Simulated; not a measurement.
# NbHClO2F: an energy map over bond length O3–H6 and angle H6–O3–Nb2

A grid of calculations on ClFHNbO2, SMILES [O]=[Nb]([OH])([F])[Cl], to see where the energy is lowest and how it rises around there.

Computed with an electronic-structure code. Level: RKS CAM-B3LYP-D4/def2-SVP.

## (1) Where the work starts

SMILES `[O]=[Nb]([OH])([F])[Cl]`, 6 atoms, charge 0, spin multiplicity 1.

Atoms are counted from 1 here; the program's logs count them from 0.

Bond lengths: O1–Nb2 1.707 Å, Nb2–O3 1.889 Å, Nb2–F4 1.878 Å, Nb2–Cl5 2.316 Å, O3–H6 0.975 Å. Angles: O1–Nb2–O3 107.3°, O1–Nb2–F4 108.0°, O1–Nb2–Cl5 108.3°, O3–Nb2–F4 110.6°, O3–Nb2–Cl5 110.2°, F4–Nb2–Cl5 112.3°, Nb2–O3–H6 130.0°.

As a file:

```xyz
6
ClFHNbO2
O    -1.5227   -0.1893    0.9047
Nb   -0.3128    0.0423   -0.2771
O     1.3420   -0.3994    0.5190
F    -0.6794   -1.1054   -1.7175
Cl   -0.3279    2.2721   -0.9047
H     1.5428   -0.6842    1.4295
```

This geometry comes from a loose relaxation at PBE in a small basis, which is not shown.

## (3) The grid

The axes are (1) bond length O3–H6: 9 values from 0.849 to 1.206 Å; (2) angle H6–O3–Nb2: 9 values from 92.0 to 179.0 °.

Nothing else is relaxed (all other coordinates rigid). Energies count from the relaxed molecule at the same level.

(The set-up runs are not shown.)

## (4) The run at bond length O3–H6 = 1.161 Å, angle H6–O3–Nb2 = 157.3°

Contents of input.yaml:

```yaml
crystal:
  periodic: [false, false, false]
  atoms:
    - { symbol: O, position_ang: [-1.543202, -0.183249, 0.879815] }
    - { symbol: Nb, position_ang: [-0.327741, 0.042423, -0.261701] }
    - { symbol: O, position_ang: [1.299629, -0.399928, 0.540118] }
    - { symbol: F, position_ang: [-0.665018, -1.088815, -1.702101] }
    - { symbol: Cl, position_ang: [-0.324442, 2.257027, -0.910578] }
    - { symbol: H, position_ang: [2.020299, -0.738346, 1.38512] }
basis:
  gaussian: { orbitals: def2-SVP }
hamiltonian:
  xc: { name: CAM-B3LYP }
  dispersion: d4
output:
  forces: true
```

The run is started by

```
> dft run input.yaml --threads 1 --pin off --max-ram 2560MiB --backend cpu --events-out ev --progress --plain --runs-dir out
```

The session goes on with these runs: all other points of the grid.

Before running it: what results should come out? Wanted: lowest point; highest computed point; dipole moment; largest force on an atom.

**Answer**, as computed:

| quantity | value |
| --- | --- |
| lowest point | bond length O3–H6 = 0.983 Å, angle H6–O3–Nb2 = 135.5°, 0.8 kJ/mol |
| highest computed point | bond length O3–H6 = 1.206 Å, angle H6–O3–Nb2 = 92.0°, 112 kJ/mol above the lowest |
| dipole moment (D) | 1.44 at bond length O3–H6 = 0.849 Å, angle H6–O3–Nb2 = 92.0° to 4.01 at bond length O3–H6 = 1.206 Å, angle H6–O3–Nb2 = 179.0°; 2.76 at the lowest point |
| largest force on an atom (eV/Å) | 0.9 at bond length O3–H6 = 0.983 Å, angle H6–O3–Nb2 = 135.5° to 10.1 at bond length O3–H6 = 0.849 Å, angle H6–O3–Nb2 = 92.0°; 0.9 at the lowest point |
| time for the whole task | 10 min on 1 thread, shared host |

**Reading.** The lowest computed point is at bond length O3–H6 = 0.983 Å, angle H6–O3–Nb2 = 135.5°, 0.8 kJ/mol from the relaxed molecule at the same level. The grid is coarse, so the true minimum lies between grid points and may sit elsewhere than the lowest one. It is the only kind of minimum in the scanned range. The highest computed point, bond length O3–H6 = 1.206 Å, angle H6–O3–Nb2 = 92.0°, lies 112 kJ/mol above the lowest. Round the minimum the two coordinates are nearly uncoupled.

Hardware used for the timed run behind this: one thread of Arm Neoverse V1. The machine was shared, and the program was a development build.
